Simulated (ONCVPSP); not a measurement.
**Pseudopotential generation for Fr: ONCV, PBE**

Task: generate the file, and judge it by its errors in other configurations, its logarithmic derivatives, its ghosts and its cutoff.

Program: ONCVPSP 4.0.1.1 (patched build). Reference atom: PBE, scalar-relativistic, spherical and spin-unpolarised. All values are calculated.

## 1. The atom and the settings

The settings as typed:

```json
{"element": "francium (Fr, Z = 87)", "type": "optimised norm-conserving Vanderbilt (ONCV)", "frozen core": "[Xe] 4f14 5d10", "valence charge": "9", "reference configuration": "6s2 6p6 6d1", "partial waves": "6s: rc 2.35 bohr, ncon 3, nbas 8, qcut 4.5 1/bohr, 2 projectors, debl 3.6 Ha; 6p: rc 3.20 bohr, ncon 4, nbas 7, qcut 3.7 1/bohr, 3 projectors, debl 2.8 Ha; 6d: rc 4.00 bohr, ncon 4, nbas 7, qcut 2.5 1/bohr, 2 projectors, debl 0.9 Ha", "local potential": "polynomial inside 2.10 bohr (lpopt 5, dvloc0 0 Ha)", "core correction": "not asked for"}
```

The outer shells as boxes (Hund's rule for the drawing; the calculation is spin-unpolarised):

```
[Xe] core
4f [↑↓][↑↓][↑↓][↑↓][↑↓][↑↓][↑↓]
5d [↑↓][↑↓][↑↓][↑↓][↑↓]
6s [↑↓]
6p [↑↓][↑↓][↑↓]
6d [↑ ][  ][  ][  ][  ]
```

An earlier all-electron run gives the scale for the radii.

All-electron outer shells of the reference configuration (PBE, scalar-relativistic, ld1.x):

| shell | level (eV) | outermost node (bohr) | outermost maximum (bohr) |
| --- | --- | --- | --- |
| 6s | -29.06 | 0.88 | 1.58 |
| 6p | -12.81 | 1.01 | 1.93 |
| 7s | -2.52 | 2.12 | 4.47 |
| 7p | -0.97 | 2.80 | 7.46 |
| 6d | -0.61 | 1.29 | 4.14 |

## 2. The generation run

The input, Fr.dat:

```
# ATOM AND REFERENCE CONFIGURATION
# atsym  z   nc   nv     iexc    psfile
  Fr 87.00   13    3        4      upf
#
#   n    l    f
    1    0    2.00
    2    0    2.00
    2    1    6.00
    3    0    2.00
    3    1    6.00
    3    2   10.00
    4    0    2.00
    4    1    6.00
    4    2   10.00
    4    3   14.00
    5    0    2.00
    5    1    6.00
    5    2   10.00
    6    0    2.00
    6    1    6.00
    6    2    1.00
#
# PSEUDOPOTENTIAL AND OPTIMIZATION
# lmax
    2
#
#   l,   rc,      ep,       ncon, nbas, qcut
    0    2.35    0.00    3    8    4.50
    1    3.20    0.00    4    7    3.70
    2    4.00    0.00    4    7    2.50
#
# LOCAL POTENTIAL
# lloc, lpopt,  rc(5),   dvloc0
    4    5    2.10    0.00
#
# VANDERBILT-KLEINMAN-BYLANDER PROJECTORs
# l, nproj, debl
    0    2    3.60
    1    3    2.80
    2    2    0.90
#
# MODEL CORE CHARGE
# icmod, fcfact, rcfact
    0    0.00    0.00
#
# LOG DERIVATIVE ANALYSIS
# epsh1, epsh2, depsh
   -3.00    5.00    0.02
#
# OUTPUT GRID
# rlmax, drl
    6.00    0.01
#
# TEST CONFIGURATIONS
# ncnf
    4
# nvcnf
#   n    l    f
    4
    6    0    2.00
    6    1    6.00
    6    2    0.00
    7    0    1.00
#
    3
    6    0    2.00
    6    1    6.00
    6    2    0.00
#
    4
    6    0    2.00
    6    1    6.00
    6    2    0.00
    7    0    0.50
#
    4
    6    0    2.00
    6    1    6.00
    6    2    0.50
    7    0    0.50
#
```

Command:

```bash
$ oncvpsp.x < Fr.dat > Fr.out
```

The output, Fr.out (without the consistency checks and plot data):

```text
ONCVPSP  (Optimized Norm-Conservinng Vanderbilt PSeudopotential)
scalar-relativistic version 4.0.1.1, modified

#   n    l    f        energy (Ha)
    1    0    2.00    -3.7271531E+03
    2    0    2.00    -6.8184632E+02
    2    1    6.00    -5.7608502E+02
    3    0    2.00    -1.6820903E+02
    3    1    6.00    -1.3841681E+02
    3    2   10.00    -1.1040956E+02
    4    0    2.00    -4.0715420E+01
    4    1    6.00    -3.0969048E+01
    4    2   10.00    -2.0433307E+01
    4    3   14.00    -8.9970311E+00
    5    0    2.00    -8.1741545E+00
    5    1    6.00    -5.2987499E+00
    5    2   10.00    -2.1407546E+00
    6    0    2.00    -1.0680191E+00
    6    1    6.00    -4.7087001E-01
    6    2    1.00    -2.2405191E-02

Reference configufation results
  iterations    30
  all-electron total energy (Ha)   -2.42585288D+04

Begin loop to  construct optimized pseudo wave functions
and semi-local pseudopoentials for all angular momenta

   Wellstate for l =  0  n =  9
     eigenvalue =   2.5320
     asymptotic potential =   3.0320
     half-point radius =  4.5483

Calculating optimized projector #   1

 for l=   0

    Fraction of norm inside rc  0.850832
    Optimizing pswf for qcut=   4.49 a_B^-1,  ecut=  10.09 Ha
    Residual kinetic energy error=  1.69D-05 Ha

    Energy error per electron        Cutoff
         Ha          eV             Ha
         0.01000     0.27211        5.60
         0.00100     0.02721        7.48
         0.00010     0.00272        8.97
         0.00001     0.00027       14.33

Calculating optimized projector #   2

 for l=   0

    Fraction of norm inside rc  0.127389
    Optimizing pswf for qcut=   4.49 a_B^-1,  ecut=  10.09 Ha
    Residual kinetic energy error=  2.06D-04 Ha

    Energy error per electron        Cutoff
         Ha          eV             Ha
         0.01000     0.27211        7.17
         0.00100     0.02721        8.88
         0.00010     0.00272       14.61
         0.00001     0.00027       46.87

   Wellstate for l =  1  n =  9
     eigenvalue =   2.3291
     asymptotic potential =   2.8291
     half-point radius =  5.1866

   Wellstate for l =  1  n = 11
     eigenvalue =   5.1291
     asymptotic potential =   5.6291
     half-point radius =  5.2782

Calculating optimized projector #   1

 for l=   1

    Fraction of norm inside rc  0.882889
    Optimizing pswf for qcut=   3.70 a_B^-1,  ecut=   6.83 Ha
    Residual kinetic energy error=  3.98D-06 Ha

    Energy error per electron        Cutoff
         Ha          eV             Ha
         0.01000     0.27211        2.25
         0.00100     0.02721        3.08
         0.00010     0.00272        4.14
         0.00001     0.00027        6.21

Calculating optimized projector #   2

 for l=   1

    Fraction of norm inside rc  0.201725
    Optimizing pswf for qcut=   3.70 a_B^-1,  ecut=   6.83 Ha
    Residual kinetic energy error=  5.42D-04 Ha

    Energy error per electron        Cutoff
         Ha          eV             Ha
         0.01000     0.27211        4.79
         0.00100     0.02721        6.81
         0.00010     0.00272       16.91
         0.00001     0.00027       20.84

Calculating optimized projector #   3

 for l=   1

    Fraction of norm inside rc  0.150237
    Optimizing pswf for qcut=   3.70 a_B^-1,  ecut=   6.83 Ha
    Residual kinetic energy error=  6.69D-02 Ha

    Energy error per electron        Cutoff
         Ha          eV             Ha
         0.01000     0.27211       11.35
         0.00100     0.02721       23.89
         0.00010     0.00272       27.23
         0.00001     0.00027       33.16

   Wellstate for l =  2  n =  8
     eigenvalue =   0.8776
     asymptotic potential =   1.3776
     half-point radius =  7.1525

Calculating optimized projector #   1

 for l=   2

    Fraction of norm inside rc  0.218249
    Optimizing pswf for qcut=   2.50 a_B^-1,  ecut=   3.13 Ha
    Residual kinetic energy error=  6.00D-05 Ha

    Energy error per electron        Cutoff
         Ha          eV             Ha
         0.01000     0.27211        1.26
         0.00100     0.02721        2.18
         0.00010     0.00272        2.94
         0.00001     0.00027        5.98

Calculating optimized projector #   2

 for l=   2

    Fraction of norm inside rc  0.255651
    Optimizing pswf for qcut=   2.50 a_B^-1,  ecut=   3.13 Ha
    Residual kinetic energy error=  2.12D-03 Ha

    Energy error per electron        Cutoff
         Ha          eV             Ha
         0.01000     0.27211        2.55
         0.00100     0.02721        3.61
         0.00010     0.00272        6.47
         0.00001     0.00027       11.27

Construct Vanderbilt / Kleinmman-Bylander projectors

B matrix Hermiticity error, ll=   0
   1   2    3.3550E-04

  Orthonormal projector coefficients  5.6099E+00  7.7480E-01

B matrix Hermiticity error, ll=   1
   1   2    1.8317E-04
   1   3    3.5833E-04
   2   3   -1.6017E-04

  Orthonormal projector coefficients  4.8162E+00  1.7241E+00  3.5534E-01

B matrix Hermiticity error, ll=   2
   1   2   -1.7225E-05

  Orthonormal projector coefficients  2.2330E+00  3.6491E-01

Pseudoatom total energy  -19.313235

Diagnostic tests using Vanderbilt-Kleinman-Bylander pseudopotentials
  1 or more projectors used as specified by nproj input data

   l    rcore       rmatch      e in        delta e   norm test  slope test

   0   2.3501150   2.4214695  -1.0680191   0.0000235   1.0000873   1.0001126
   0   2.3501150   2.4214695   2.5319809   0.0001651   1.0002729   1.0002729

   1   3.2076288   3.3050194  -0.4708700  -0.0000002   1.0000286   1.0000305
   1   3.2076288   3.3050194   2.3291300   0.0000009   1.0001522   1.0001522
   1   3.2076288   3.3050194   5.1291300   0.0000551   1.0002064   1.0002064

   2   4.0022977   4.1238161  -0.0224052   0.0000001   1.0000067   0.9999540
   2   4.0022977   4.1238161   0.8775948   0.0000053   1.0000785   1.0000785

 Testing for bound ghosts
   n   l    E NL Schr. Eq   E Basis Diag.   E Cutoff

   1   0       -1.067996       -1.068017     47.69

   2   1       -0.470870       -0.470868     29.53

   3   2       -0.022405       -0.014871     16.03

 Testing for highly-localized positive-energy ghosts
       l    <radius>/rc     E Basis Diag.   E Cutoff

       0        0.618206        3.541497     47.69  WARNING - GHOST(+)

       1        0.685666        6.746004     29.53  WARNING - GHOST(+)

Test configuration 0

   n   l     f        eae           eps        diff
   1   0  2.0000-3727.15307501
   2   0  2.0000 -681.84632438
   2   1  6.0000 -576.08501537
   3   0  2.0000 -168.20903400
   3   1  6.0000 -138.41681255
   3   2 10.0000 -110.40956432
   4   0  2.0000  -40.71541978
   4   1  6.0000  -30.96904813
   4   2 10.0000  -20.43330741
   4   3 14.0000   -8.99703111
   5   0  2.0000   -8.17415449
   5   1  6.0000   -5.29874989
   5   2 10.0000   -2.14075460
   6   0  2.0000   -1.06801914   -1.06799561    2.35D-05
   6   1  6.0000   -0.47087001   -0.47087017   -1.61D-07
   6   2  1.0000   -0.02240519   -0.02240507    1.18D-07

    Total energies and differences
      AE_ref= -2.42585288D+04  AE_tst= -2.42585288D+04  dif=  0.00D+00
      PS_ref= -1.93132351D+01  PS_tst= -1.93132351D+01  dif=  0.00D+00
      PSP excitation error=  0.00D+00

Test configuration 1

   n   l     f        eae           eps        diff
   1   0  2.0000-3727.12866020
   2   0  2.0000 -681.82246251
   2   1  6.0000 -576.06114820
   3   0  2.0000 -168.18515106
   3   1  6.0000 -138.39292918
   3   2 10.0000 -110.38571366
   4   0  2.0000  -40.69153879
   4   1  6.0000  -30.94518012
   4   2 10.0000  -20.40946043
   4   3 14.0000   -8.97318746
   5   0  2.0000   -8.15046751
   5   1  6.0000   -5.27514736
   5   2 10.0000   -2.11750101
   6   0  2.0000   -1.04572810   -1.04505662    6.71D-04
   6   1  6.0000   -0.44863360   -0.44828226    3.51D-04
   7   0  1.0000   -0.07972738   -0.07982767   -1.00D-04

    Total energies and differences
      AE_ref= -2.42585288D+04  AE_tst= -2.42585996D+04  dif= -7.08D-02
      PS_ref= -1.93132351D+01  PS_tst= -1.93842866D+01  dif= -7.11D-02
      PSP excitation error=  2.65D-04

Test configuration 2

   n   l     f        eae           eps        diff
   1   0  2.0000-3727.32409134
   2   0  2.0000 -682.01783622
   2   1  6.0000 -576.25650501
   3   0  2.0000 -168.38054762
   3   1  6.0000 -138.58832229
   3   2 10.0000 -110.58110836
   4   0  2.0000  -40.88690573
   4   1  6.0000  -31.14053488
   4   2 10.0000  -20.60480503
   4   3 14.0000   -9.16852902
   5   0  2.0000   -8.34564629
   5   1  6.0000   -5.47022407
   5   2 10.0000   -2.31235274
   6   0  2.0000   -1.23991364   -1.23937040    5.43D-04
   6   1  6.0000   -0.63997185   -0.63967563    2.96D-04

    Total energies and differences
      AE_ref= -2.42585288D+04  AE_tst= -2.42584513D+04  dif=  7.75D-02
      PS_ref= -1.93132351D+01  PS_tst= -1.92357826D+01  dif=  7.75D-02
      PSP excitation error=  5.01D-05

Test configuration 3

   n   l     f        eae           eps        diff
   1   0  2.0000-3727.22023978
   2   0  2.0000 -681.91402233
   2   1  6.0000 -576.15270152
   3   0  2.0000 -168.27672063
   3   1  6.0000 -138.48449747
   3   2 10.0000 -110.47728251
   4   0  2.0000  -40.78309841
   4   1  6.0000  -31.03673531
   4   2 10.0000  -20.50101194
   4   3 14.0000   -9.06473795
   5   0  2.0000   -8.24195977
   5   1  6.0000   -5.36660207
   5   2 10.0000   -2.20887286
   6   0  2.0000   -1.13689705   -1.13630476    5.92D-04
   6   1  6.0000   -0.53878084   -0.53848145    2.99D-04
   7   0  0.5000   -0.14720391   -0.14741029   -2.06D-04

    Total energies and differences
      AE_ref= -2.42585288D+04  AE_tst= -2.42585432D+04  dif= -1.44D-02
      PS_ref= -1.93132351D+01  PS_tst= -1.93278411D+01  dif= -1.46D-02
      PSP excitation error=  1.84D-04

Test configuration 4

   n   l     f        eae           eps        diff
   1   0  2.0000-3727.14208518
   2   0  2.0000 -681.83562120
   2   1  6.0000 -576.07430907
   3   0  2.0000 -168.19831808
   3   1  6.0000 -138.40609631
   3   2 10.0000 -110.39886541
   4   0  2.0000  -40.70470315
   4   1  6.0000  -30.95833802
   4   2 10.0000  -20.42260811
   4   3 14.0000   -8.98633338
   5   0  2.0000   -8.16353412
   5   1  6.0000   -5.28817170
   5   2 10.0000   -2.13035459
   6   0  2.0000   -1.05810717   -1.05775542    3.52D-04
   6   1  6.0000   -0.46096272   -0.46079138    1.71D-04
   6   2  0.5000   -0.01609077   -0.01606143    2.93D-05
   7   0  0.5000   -0.08700436   -0.08718118   -1.77D-04

    Total energies and differences
      AE_ref= -2.42585288D+04  AE_tst= -2.42585641D+04  dif= -3.53D-02
      PS_ref= -1.93132351D+01  PS_tst= -1.93486368D+01  dif= -3.54D-02
      PSP excitation error=  1.29D-04
```

Wall time 4.9 s (1 thread of AMD EPYC 9R45, shared host).

Partial waves on a coarse radial grid (AE all-electron, PS pseudo):

```
r (bohr)    6s AE   6s PS    6p AE   6p PS
   0.200   0.1254  0.0611   0.0673  0.0199
   0.400  -0.0230  0.1456   0.0741  0.0774
   0.600  -0.4849  0.2657  -0.3525  0.1658
   0.800  -0.2008  0.4162  -0.3141  0.2749
   1.000   0.2954  0.5767  -0.0131  0.3925
   1.200   0.6682  0.7184   0.3074  0.5057
   1.400   0.8562  0.8144   0.5485  0.6031
   1.600   0.8999  0.8495   0.6952  0.6759
   1.800   0.8542  0.8245   0.7626  0.7192
   2.000   0.7624  0.7526   0.7722  0.7319
   2.200   0.6534  0.6524   0.7434  0.7164
   2.400   0.5443  0.5442   0.6918  0.6779
   2.600   0.4441  0.4441   0.6284  0.6232
   2.800   0.3568  0.3568   0.5607  0.5595
   3.000   0.2833  0.2833   0.4936  0.4935
   3.200   0.2229  0.2229   0.4302  0.4302
   3.400   0.1742  0.1741   0.3720  0.3720
   3.600   0.1353  0.1353   0.3196  0.3196
   3.800   0.1046  0.1046   0.2733  0.2733
   4.000   0.0806  0.0806   0.2328  0.2328
   4.200   0.0619  0.0619   0.1977  0.1977
   4.400   0.0474  0.0474   0.1673  0.1673
   4.600   0.0363  0.0362   0.1413  0.1413
   4.800   0.0277  0.0277   0.1191  0.1191
   5.000   0.0211  0.0211   0.1002  0.1002
   5.200   0.0160  0.0160   0.0842  0.0841
```

## 3. The configuration tests of the same run

Energies count from the reference configuration 6s2 6p6 6d1; the error is all-electron less pseudo.

| valence configuration | charge | ΔE all-electron (eV) | error AE − PS (meV) |
| --- | --- | --- | --- |
| 6s2 6p6 6d0 7s1 | 0 | -1.926 | +7.2 |
| 6s2 6p6 6d0 | +1 | 2.109 | +1.4 |
| 6s2 6p6 6d0 7s0.5 | +0.5 | -0.392 | +5.0 |
| 6s2 6p6 6d0.5 7s0.5 | 0 | -0.960 | +3.5 |

## 4. Logarithmic derivatives

Taken from the files of the generation run. The phase is arctan(r·R′/R) of the radial function R, unwrapped, with energies in Ha. A pole is an energy at which the radial function vanishes at the test radius. The pseudo phase is shifted by a multiple of π to meet the all-electron one at the reference energy. Levels narrower than the energy grid can be missing from the poles. The last column is the largest difference on the grid between −0.5 and +0.5 Ha.

```tsv
channel	radius (bohr)	reference (Ha)	poles AE	poles PS	window around the reference with phases within 0.05 rad (Ha)	largest difference near zero (rad)
s	2.38	-1.07	-0.57, 4.61	-0.57, 3.56, 4.77	below 3.5	0.003
p	3.25	-0.47	-0.28, 2.21	-0.28, 2.21	below 3.8	0.005
d	4.05	-0.02	-2.14, 0.29, 1.86, 4.28	0.29, 1.85, 3.87	-2.1 to 2.6	0.000
```

Phases (rad) along the scan:

| E (Ha) | p AE | p PS | s AE | s PS |
| --- | --- | --- | --- | --- |
| -2.98 | 1.416 | 1.416 | 1.289 | 1.288 |
| -2.54 | 1.398 | 1.398 | 1.224 | 1.223 |
| -2.10 | 1.372 | 1.372 | 1.087 | 1.085 |
| -1.66 | 1.330 | 1.330 | 0.579 | 0.575 |
| -1.22 | 1.241 | 1.241 | -1.039 | -1.039 |
| -0.78 | 0.788 | 0.786 | -1.487 | -1.487 |
| -0.34 | -1.511 | -1.511 | -1.638 | -1.639 |
| 0.10 | -1.820 | -1.822 | -1.746 | -1.749 |
| 0.54 | -2.487 | -2.505 | -1.880 | -1.885 |
| 0.98 | -4.250 | -4.257 | -2.151 | -2.163 |
| 1.42 | -4.556 | -4.558 | -3.024 | -3.053 |
| 1.86 | -4.660 | -4.660 | -4.074 | -4.080 |
| 2.30 | -4.725 | -4.725 | -4.396 | -4.397 |
| 2.74 | -4.787 | -4.787 | -4.525 | -4.525 |
| 3.18 | -4.884 | -4.886 | -4.595 | -4.599 |
| 3.62 | -5.242 | -5.256 | -4.642 | -7.494 |
| 4.06 | -7.327 | -7.340 | -4.677 | -7.805 |
| 4.50 | -7.676 | -7.678 | -4.706 | -7.837 |
| 4.94 | -7.764 | -7.764 | -4.733 | -7.865 |

## 5. Plane-wave cutoff and ghosts

Read off the output, the cutoffs (Ha) at which the residual kinetic energy of the hardest occupied pseudo-wave falls to 1 and 0.1 mHa per electron: 7.5 Ha and 9.0 Ha.

The program's own ghost test: no bound ghost flagged; GHOST(+) flagged for s at 96.4 eV, p at 183.6 eV.

Cutoff (Ha) at which the first wave of each channel reaches a given error (Ha per electron):

| error | s | p | d |
| --- | --- | --- | --- |
| 1.0e-02 | 5.6 | 2.3 | 1.3 |
| 3.2e-03 | 6.6 | 2.7 | 1.7 |
| 1.0e-03 | 7.5 | 3.1 | 2.2 |
| 3.2e-04 | 8.3 | 3.6 | 2.5 |
| 1.0e-04 | 9.0 | 4.1 | 2.9 |
| 3.2e-05 | 9.7 | 4.9 | 4.0 |
| 1.0e-05 | 14.3 | 6.2 | 6.0 |

## 6. Results

```
                                                quantity                          value
  cutoffs for 1 and 0.1 mHa per electron, occupied waves              7.5 Ha and 9.0 Ha
                                            bound ghosts                     none found
                                          GHOST(+) flags        s at 96 eV, p at 184 eV
                            largest test error (AE − PS)  +7.2 meV, for 6s2 6p6 6d0 7s1
largest phase difference near zero energy, channels read                      0.005 rad
```

What this shows: By total energies transferability is good: the largest error is 7.2 meV on 1.9 eV, for 6s2 6p6 6d0 7s1. It counts as soft on the atom at that tolerance, with 7.5 Ha needed at the looser tolerance. At the looser tolerance the 6s wave is the slowest; 6p needs 3 Ha. The program's ghost test flags no bound state. Near zero energy the phases of the channels with partial waves agree within 0.005 rad. The program also flags highly localised states, GHOST(+) (s, p).
